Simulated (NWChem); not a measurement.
```tsv
	SMILES	formula	geometry optimised at
A	ClBr	BrCl	PBE0/def2-SVP
B	Cl/C=C/Cl	C2H2Cl2	PBE0/def2-SVP
C	O=S(F)F	SOF2	PBE0/def2-SVP
D	C(Cl)(Br)Br	CHBr2Cl	PBE0/def2-SVP
```

**Question.** Rank by dipole moment, lowest first, as NWChem gives it at PBE0/def2-TZVPD.

**Answer.** B (0.00 D), A (0.48 D), D (0.94 D), C (1.68 D)
